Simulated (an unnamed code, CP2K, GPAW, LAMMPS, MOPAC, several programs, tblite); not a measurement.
# What cheap methods get right for KCl, part 2 of 2

KCl is computed with 12 methods, from the cheapest up to r2SCAN.

Several programs; a static lattice, no spin polarisation.

### 6 PBE/SZV (small basis, CP2K 2026.2)

File run.inp:

```
&GLOBAL
 PROJECT run
 RUN_TYPE ENERGY_FORCE
 PRINT_LEVEL LOW
&END GLOBAL
&FORCE_EVAL
 METHOD QS
 STRESS_TENSOR ANALYTICAL
 &DFT
  BASIS_SET_FILE_NAME BASIS_MOLOPT
  POTENTIAL_FILE_NAME GTH_POTENTIALS
  &QS
   EXTRAPOLATION USE_GUESS
  &END QS
  &MGRID
   CUTOFF 500
   REL_CUTOFF 50
  &END MGRID
  &XC
   &XC_FUNCTIONAL PBE
   &END XC_FUNCTIONAL
  &END XC
  &KPOINTS
   SCHEME MONKHORST-PACK 5 5 5
   SYMMETRY F
   FULL_GRID F
  &END KPOINTS
  &SCF
   ADDED_MOS 8
   EPS_SCF 1e-6
   MAX_SCF 80
   &DIAGONALIZATION
   &END DIAGONALIZATION
   &MIXING
    METHOD BROYDEN_MIXING
    ALPHA 0.3
   &END MIXING
   &SMEAR
    METHOD FERMI_DIRAC
    ELECTRONIC_TEMPERATURE [K] 232
   &END SMEAR
   &PRINT
    &ITERATION_INFO
    &END ITERATION_INFO
   &END PRINT
  &END SCF
  &PRINT
   &BAND_STRUCTURE
    FILE_NAME bands.bs
    ADDED_MOS 6
    &KPOINT_SET
     UNITS B_VECTOR
     SPECIAL_POINT 0.00000000 0.00000000 0.00000000
     NPOINTS 0
    &END KPOINT_SET
    &KPOINT_SET
     UNITS B_VECTOR
     SPECIAL_POINT 0.00000000 0.50000000 0.00000000
     NPOINTS 0
    &END KPOINT_SET
    &KPOINT_SET
     UNITS B_VECTOR
     SPECIAL_POINT 0.50000000 0.50000000 0.00000000
     NPOINTS 0
    &END KPOINT_SET
    &KPOINT_SET
     UNITS B_VECTOR
     SPECIAL_POINT 0.50000000 0.50000000 0.50000000
     NPOINTS 0
    &END KPOINT_SET
    &KPOINT_SET
     UNITS B_VECTOR
     SPECIAL_POINT 0.00000000 0.50000000 0.50000000
     NPOINTS 0
    &END KPOINT_SET
    &KPOINT_SET
     UNITS B_VECTOR
     SPECIAL_POINT 0.25000000 0.00000000 0.00000000
     NPOINTS 0
    &END KPOINT_SET
    &KPOINT_SET
     UNITS B_VECTOR
     SPECIAL_POINT 0.00000000 0.25000000 0.00000000
     NPOINTS 0
    &END KPOINT_SET
    &KPOINT_SET
     UNITS B_VECTOR
     SPECIAL_POINT 0.00000000 0.00000000 0.25000000
     NPOINTS 0
    &END KPOINT_SET
    &KPOINT_SET
     UNITS B_VECTOR
     SPECIAL_POINT 0.25000000 0.25000000 0.00000000
     NPOINTS 0
    &END KPOINT_SET
    &KPOINT_SET
     UNITS B_VECTOR
     SPECIAL_POINT 0.25000000 0.00000000 0.25000000
     NPOINTS 0
    &END KPOINT_SET
    &KPOINT_SET
     UNITS B_VECTOR
     SPECIAL_POINT 0.00000000 0.25000000 0.25000000
     NPOINTS 0
    &END KPOINT_SET
    &KPOINT_SET
     UNITS B_VECTOR
     SPECIAL_POINT 0.25000000 0.25000000 0.25000000
     NPOINTS 0
    &END KPOINT_SET
   &END BAND_STRUCTURE
  &END PRINT
 &END DFT
 &SUBSYS
  &CELL
   A 3.77116829 0.00000000 0.00000000
   B 0.00000000 3.77116829 0.00000000
   C 0.00000000 0.00000000 3.77116829
  &END CELL
  &COORD
   SCALED
   K 0.00000000 0.00000000 -0.00000000
   Cl 0.50000000 0.50000000 0.50000000
  &END COORD
  &KIND K
   BASIS_SET SZV-MOLOPT-SR-GTH
   POTENTIAL GTH-PBE
  &END KIND
  &KIND Cl
   BASIS_SET SZV-MOLOPT-SR-GTH
   POTENTIAL GTH-PBE
  &END KIND
 &END SUBSYS
 &PRINT
  &STRESS_TENSOR
  &END STRESS_TENSOR
  &FORCES
  &END FORCES
 &END PRINT
&END FORCE_EVAL
```

On the command line:

```bash
cp2k.psmp -i run.inp
```

The log of the run, shortened:

```text
CP2K| version string:                                       CP2K version 2026.2
[...]
                             - Atoms:                                          2
[...]
                             - Spherical basis functions:                      9
[...]
 Number of electrons:                                                         16
[...]
     1 NoMix/Diag. 0.30E+00     0.87784714       -43.3796172956 -4.34E+01
[...]
    10 Broy./Diag. 0.30E+00     0.00000028       -43.3079610352 -3.67E-06
  *** SCF run converged in    10 steps ***
[...]
  Overlap energy of the core charge distribution:               0.00000000000000
  Self energy of the core charge distribution:                -90.83796313157626
  Core Hamiltonian energy:                                     22.01849134935292
  Hartree energy:                                              32.97414613000735
  Exchange-correlation energy:                                 -7.46263538293724
  Electronic entropic energy:                                  -0.00000000000000
  Fermi energy:                                                 0.14605694894849
  Total energy:                                               -43.30796103515323
  Total energy (extrapolated to T->0):                        -43.30796103515323
[...]
 ENERGY| Total FORCE_EVAL ( QS ) energy [hartree]            -43.307961078188526
 FORCES| Atomic forces [hartree/bohr]
 FORCES|   Atom     x               y               z               |f|
 FORCES|      1 -6.30086572E-09 -6.30085442E-09 -6.30086938E-09   1.09134151E-08
 FORCES|      2 -1.74650910E-10 -1.74659703E-10 -1.74656600E-10   3.02512611E-10
 FORCES| Sum    -6.47551663E-09 -6.47551412E-09 -6.47552598E-09
 FORCES| Total atomic force                                       1.12159278E-08
 STRESS| Analytical stress tensor [bar]
 STRESS|                        x                   y                   z
 STRESS|      x        2.89354213899E+04  -2.09716555207E-03  -2.09716575708E-03
 STRESS|      y       -2.09716555207E-03   2.89354213899E+04  -2.09716450961E-03
 STRESS|      z       -2.09716575708E-03  -2.09716450961E-03   2.89354213899E+04
 STRESS| 1/3 Trace                                             2.89354213899E+04
 STRESS| Determinant                                           2.42264307220E+13
[...]
```

Gap 4.02 eV; pressure 2.9 GPa.

Further single points at scaled volumes (the reference cell, shape and fractional coordinates held; logs not shown):

| volume (Å³/atom) | energy (meV/atom, from the lowest) |
| --- | --- |
| 23.60 | 135.2 |
| 25.21 | 64.2 |
| 26.82 | 23.1 |
| 28.43 | 3.7 |
| 30.03 | 0.0 |

A third-order Birch-Murnaghan fit gives V₀ = 29.68 Å³ an atom and B₀ = 22 GPa, with shape and fractional coordinates held.

### 7 GLLB-SC (model potential, GPAW 26.7.0)

GLLB-SC adds a derivative discontinuity to the Kohn-Sham gap; it has no energy to relax with.

File run.py:

```python
import json
from ase import Atoms
from gpaw import GPAW, PW, FermiDirac

atoms = Atoms(['K', 'Cl'],
              cell=[[3.77116829, 0.0, 0.0], [0.0, 3.77116829, 0.0], [0.0, 0.0, 3.77116829]],
              scaled_positions=[[0.0, 0.0, 0.0], [0.5, 0.5, 0.5]],
              pbc=True)
calc = GPAW(mode=PW(400), xc='GLLBSC', kpts={'size': (4, 4, 4), 'gamma': True},
            occupations=FermiDirac(0.02), maxiter=100, legacy_gpaw=True, txt='gpaw.txt')
atoms.calc = calc
res = {'energy': atoms.get_potential_energy(force_consistent=True)}
res['electrons'] = calc.get_number_of_electrons()
res['k'] = calc.get_ibz_k_points().tolist()
res['levels'] = [calc.get_eigenvalues(kpt=i).tolist() for i in range(len(res['k']))]
points = [[0.0, 0.0, 0.0], [0.0, 0.5, 0.0], [0.5, 0.5, 0.0], [0.5, 0.5, 0.5], [0.0, 0.5, 0.5]]
bands = calc.fixed_density(kpts=points, symmetry='off', nbands=round(res['electrons']) // 2 + 6, convergence={'bands': -2}, txt='bands.txt')
res['points'] = [bands.get_eigenvalues(kpt=i).tolist() for i in range(len(points))]
homo, lumo = bands.get_homo_lumo()
potential = calc.hamiltonian.xc.response.calculate_discontinuity_potential(homo, lumo)
res['discontinuity'] = bands.hamiltonian.xc.response.calculate_discontinuity(potential)
json.dump(res, open('results.json', 'w'))
print('free energy (eV):', round(res['energy'], 5))
```

On the command line:

```bash
python run.py
```

The log of the run, shortened:

```text
[...]
  mode: {ecut: 400.0,
[...]
    cutoffs:
[...]
  Cutoff energy: 400.000 eV
[...]
  Total Charge: 0.000000
[...]
Number of atoms: 2
[...]
Number of bands in calculation: 9
Number of valence electrons: 16
[...]
iter:   1    -9.043244
[...]
iter:  13    -7.054848c  -7.47c -4.37c
Converged after 13 iterations.
Dipole moment: (-0.000000, -0.000000, -0.000000) |e|*Ang
Energy contributions relative to reference atoms: (reference = -28895.472759)
Kinetic:        +10.274912
Potential:       -8.035594
External:        +0.000000
XC:              -8.549255
Entropy (-ST):   -0.000000
Local:           -0.744911
SIC:             +0.000000
--------------------------
Free energy:     -7.054848
Extrapolated:    -7.054848
GLLBSC response reference energy: -1.35365 eV (from HOMO)
[...]
 Kpt  Band  Eigenvalues  Occupancy
  0     6     -1.53206    2.00000
  0     7     -1.53206    2.00000
  0     8      5.28634    0.00000
  1     6     -1.53724    2.00000
  1     7     -1.53724    2.00000
  1     8      6.41990    0.00000
Fermi level: 0.43428
Gap: 6.640 eV
Transition (v -> c):
  (s=0, k=7, n=7, [0.50, 0.50, 0.00]) -> (s=0, k=0, n=8, [0.00, 0.00, 0.00])
Direct/indirect transitions are different
Direct gap: 6.818 eV
Transition at: (s=0, k=0, n=7, [0.00, 0.00, 0.00])
free energy (eV): -7.05485
```

Kohn-Sham gap 6.64 eV; with the derivative discontinuity of 2.72 eV the gap is 9.36 eV.

### 8 PBE (plane waves, the unnamed code)

File input.yaml:

```yaml
crystal:
  lattice:
    - [3.7711682852, 0.0, 0.0]
    - [0.0, 3.7711682852, 0.0]
    - [0.0, 0.0, 3.7711682852]
  atoms:
    - { symbol: K, position: [0.0, 0.0, 0.0] }
    - { symbol: Cl, position: [0.5, 0.5, 0.5] }
kpoints:
  mp_grid: { grid: [8, 8, 8] }
  band_path:
    path:
      - [0.0, 0.0, 0.0]
      - [0.0, 0.5, 0.0]
      - [0.5, 0.5, 0.0]
      - [0.5, 0.5, 0.5]
      - [0.0, 0.5, 0.5]
    npoints: 1
hamiltonian:
  xc: pbe
scf:
  occupations: { method: fixed }
  n_extra_bands: 4
output:
  forces: true
  stress: true
  eigenvalues: true
```

On the command line:

```bash
dft run input.yaml --threads 2 --pin off --max-ram 2764MiB --backend cpu --events-out ev --progress --plain --runs-dir out
```

The log of the run, shortened:

```text
Warning: RAYON_NUM_THREADS=2 ignored (pool sized by the plan → 2); use --threads N
scf.n_extra_bands = 4 over 8 filled bands (N_el = 16.0): the run solves 12 bands
[...]
Pseudopotentials: kind: paw
Pseudopotential: K, paw, valence charge 9, recommended cutoff 420 eV (normal), K.paw
Pseudopotential: Cl, paw, valence charge 7, recommended cutoff 420 eV (normal), Cl.paw
Functional definition: PBE
[...]
Crystal: 2 atoms, lattice volume = 53.632 Å³
Basis set: ecut = 420 eV, 1021 PW (Γ), exchange–correlation on 54×54×54 points (8 copies of the dense FFT grid, shifted against one another)
Bands: 12, of which v1, the nominal top of the filled ones, is band 8 counted from 1 (7 counted from 0)
Symmetry: 48 space group operations
Space group: Pm-3m (ITA 221), of the structure as read, at distance tolerance 3.8e-5 Å
k-points: 35 of 512
[...]
SCF iter   1: F=—  HF=-2621.061277 eV  |F-HF|=—  |Δ(HF+E_count)|=         —  Δρ=3.50e-4  dr2=1.11e-4  ethr=1.77e-3  ⟨swp⟩=4.9  Hψ=2320  notcnv=0  defer=45
[...]
SCF iter   6: F=-2621.061084 eV  HF=-2621.061084 eV  |F-HF|=7.55e-11  |Δ(HF+E_count)|=   6.28e-9  Δρ=7.35e-7  dr2=2.79e-10  ethr=9.73e-11  ⟨swp⟩=4.8  Hψ=2504  notcnv=0
[...]
NSCF: frozen V_eff on 5 k-points
SCF converged after 6 iterations
Free energy (F): -2621.061084 eV
[...]
E sigma→0 (E₀):  -2621.061084 eV
Fermi energy:    2.569220 eV
[...]
--- Forces (eV/Å), atoms counted from 1 ---
  atom   1  K     -0.00000000     0.00000000    -0.00000000
  atom   2  Cl     0.00000000     0.00000000     0.00000000
[...]
--- Stress (GPa, compression-positive) ---
        1.070985       0.000000       0.000000
        0.000000       1.070985       0.000000
        0.000000       0.000000       1.070985
  P = ⅓ Tr σ = 1.0710 GPa (10.710 kbar)
--- Band table (eV; the first three rows and the last of 35) ---
  k-point 0: bands = ["-25.3959", "-10.1003", "-8.7719", "-8.7719", "-8.7719", "2.3564", "2.3564", "2.3564", "7.5997", "9.0808", "9.0808", "13.2671"]
[...]
```

Wall time 1.7 s (2 threads of Arm Neoverse N1, shared host); peak memory 0.3 GiB.

Gap 5.03 eV; pressure 1.1 GPa.

An earlier relaxation at this level, not shown, gives 28.19 Å³ an atom.

Further single points at scaled volumes (its own cell, shape and fractional coordinates held; logs not shown):

| volume (Å³/atom) | energy (meV/atom, from the lowest) |
| --- | --- |
| 26.50 | 6.9 |
| 27.34 | 1.7 |
| 28.19 | 0.0 |
| 29.04 | 1.3 |
| 29.88 | 5.2 |

A third-order Birch-Murnaghan fit gives V₀ = 28.21 Å³ an atom and B₀ = 19 GPa, with shape and fractional coordinates held.

### 9 r2SCAN (plane waves, the unnamed code)

Changes to input.yaml since step 8:

```diff
@@ -19,3 +19,3 @@
 hamiltonian:
-  xc: pbe
+  xc: r2scan
 scf:
```

On the command line:

```bash
dft run input.yaml --threads 2 --pin off --max-ram 2764MiB --backend cpu --events-out ev --progress --plain --runs-dir out
```

The log of the run, shortened:

```text
Warning: RAYON_NUM_THREADS=2 ignored (pool sized by the plan → 2); use --threads N
scf.n_extra_bands = 4 over 8 filled bands (N_el = 16.0): the run solves 12 bands
[...]
[... 1 set-up line as earlier in the session ...]
Pseudopotential: K, paw, valence charge 9, recommended cutoff 500 eV (meta_gga), K.paw
Pseudopotential: Cl, paw, valence charge 7, recommended cutoff 500 eV (meta_gga), Cl.paw
Functional definition: r2SCAN
[...]
Crystal: 2 atoms, lattice volume = 53.632 Å³
Basis set: ecut = 500 eV, 1357 PW (Γ), exchange–correlation on 120×120×120 points (64 copies of the dense FFT grid, shifted against one another)
Bands: 12, of which v1, the nominal top of the filled ones, is band 8 counted from 1 (7 counted from 0)
[... 2 set-up lines as earlier in the session ...]
k-points: 35 of 512
[...]
SCF iter   1: F=—  HF=-2630.358765 eV  |F-HF|=—  |Δ(HF+E_count)|=         —  Δρ=4.27e-3  dr2=5.31e-3  dr2_τ=1.46e-3  ethr=1.77e-3  ⟨swp⟩=4.9  Hψ=2340  notcnv=0  defer=31
[...]
SCF iter   6: F=-2630.374501 eV  HF=-2630.374501 eV  |F-HF|=4.57e-10  |Δ(HF+E_count)|=   3.02e-8  Δρ=1.77e-6  dr2=1.19e-9  dr2_τ=1.48e-10  ethr=1.36e-10  ⟨swp⟩=4.3  Hψ=2315  notcnv=0
[...]
NSCF: frozen V_eff on 5 k-points
SCF converged after 6 iterations
Free energy (F): -2630.374501 eV
[...]
E sigma→0 (E₀):  -2630.374501 eV
Fermi energy:    2.175619 eV
[...]
--- Forces (eV/Å), atoms counted from 1 ---
  atom   1  K     -0.00000000    -0.00000000    -0.00000000
  atom   2  Cl     0.00000000     0.00000000     0.00000000
[...]
--- Stress (GPa, compression-positive) ---
       -0.005337      -0.000000       0.000000
       -0.000000      -0.005337       0.000000
        0.000000       0.000000      -0.005337
  P = ⅓ Tr σ = -0.0053 GPa (-0.053 kbar)
--- Band table (eV; the first three rows and the last of 35) ---
  k-point 0: bands = ["-26.8376", "-11.0513", "-9.4453", "-9.4453", "-9.4453", "1.9606", "1.9606", "1.9606", "7.9769", "9.2568", "9.2568", "13.6948"]
[...]
```

Run time: 4.2 s. Hardware: 2 threads of Arm Neoverse N1, shared host; peak memory 0.43 GiB.

Gap 5.80 eV; pressure 0.0 GPa.

An earlier relaxation at this level, not shown, gives 26.82 Å³ an atom.

Further single points at scaled volumes (its own cell, shape and fractional coordinates held; logs not shown):

| volume (Å³/atom) | energy (meV/atom, from the lowest) |
| --- | --- |
| 25.21 | 7.7 |
| 26.01 | 1.8 |
| 26.82 | 0.0 |
| 27.62 | 1.6 |
| 28.43 | 6.2 |

A third-order Birch-Murnaghan fit gives V₀ = 26.81 Å³ an atom and B₀ = 23 GPa, with shape and fractional coordinates held.

### 10 The ladder

Run the same way but not shown above: PM6, PM7, GFN1-xTB (tblite), PBE/single-zeta, coarse PBE.

Gap and time are those of the single point on the reference cell; the volume comes from each method's relaxation, or else from its energy curve; the modulus is at fixed shape. Times are rough (shared host). GLLB-SC's gap includes its derivative discontinuity.

| method | kind | gap (eV) | volume (Å³/atom) | B₀ (GPa) | atoms computed | CPU time |
| --- | --- | --- | --- | --- | --- | --- |
| ffield.eim | force field | – | 26.11 | 173 | 2 | – |
| PM6 | semi-empirical | 10.34 | – | – | 54 | – |
| PM7 | semi-empirical | 12.26 | – | – | 54 | – |
| GFN1-xTB (tblite) | tight binding | 3.46 | 24.75 | 24 | 54 | – |
| GFN2-xTB (tblite) | tight binding | 3.71 | – | – | 54 | – |
| PBE/DZVP | small basis | 5.05 | 28.21 | 19 | 2 | – |
| PBE/single-zeta | small basis | 4.53 | – | – | 2 | – |
| PBE/SZV | small basis | 4.02 | 29.68 | 22 | 2 | – |
| coarse PBE | low cutoff and mesh | 5.04 | – | – | 2 | 0.88 s |
| GLLB-SC | model potential | 9.36 | – | – | 2 | – |
| PBE | plane waves | 5.03 | 28.19 | 19 | 2 | 3.1 s |
| r2SCAN | plane waves | 5.80 | 26.82 | 23 | 2 | 8 s |

### 11 Results

What follows sums up all 2 parts.

| quantity | value |
| --- | --- |
| r2SCAN | gap 5.80 eV, 26.82 Å³/atom, B₀ 23 GPa |
| gap: nearest and farthest of the other methods | PBE/DZVP, coarse PBE (about 0.75 eV off); PM7 (+6.46 eV) |
| volume: nearest and farthest of the other methods | ffield.eim (-2.6 %), PBE/SZV (+10.7 %) |
| bulk modulus: nearest and farthest of the other methods | PBE/SZV (-2 %), ffield.eim (+658 %) |

**Reading.** For the gap (full PBE left aside), PBE/DZVP, coarse PBE tie for nearest to r2SCAN; PM7 is farthest. Among the 4 methods compared for the volume (full PBE left aside), ffield.eim is nearest to r2SCAN and PBE/SZV farthest. Among the 4 methods compared for the bulk modulus (full PBE left aside), PBE/SZV is nearest to r2SCAN and ffield.eim farthest. A minimal basis or a coarse cutoff and mesh shifts results by its own error, so closeness to r2SCAN can be chance. Cluster runs see only the k-points that fold onto the zone centre, so their gaps can miss the band edges. GLLB-SC is compared with its derivative discontinuity added. No volume is given for PM6, PM7, GFN2-xTB (tblite), PBE/single-zeta, coarse PBE, which can hide a larger miss. r2SCAN is a yardstick, not the truth: it usually gives gaps below the measured ones.
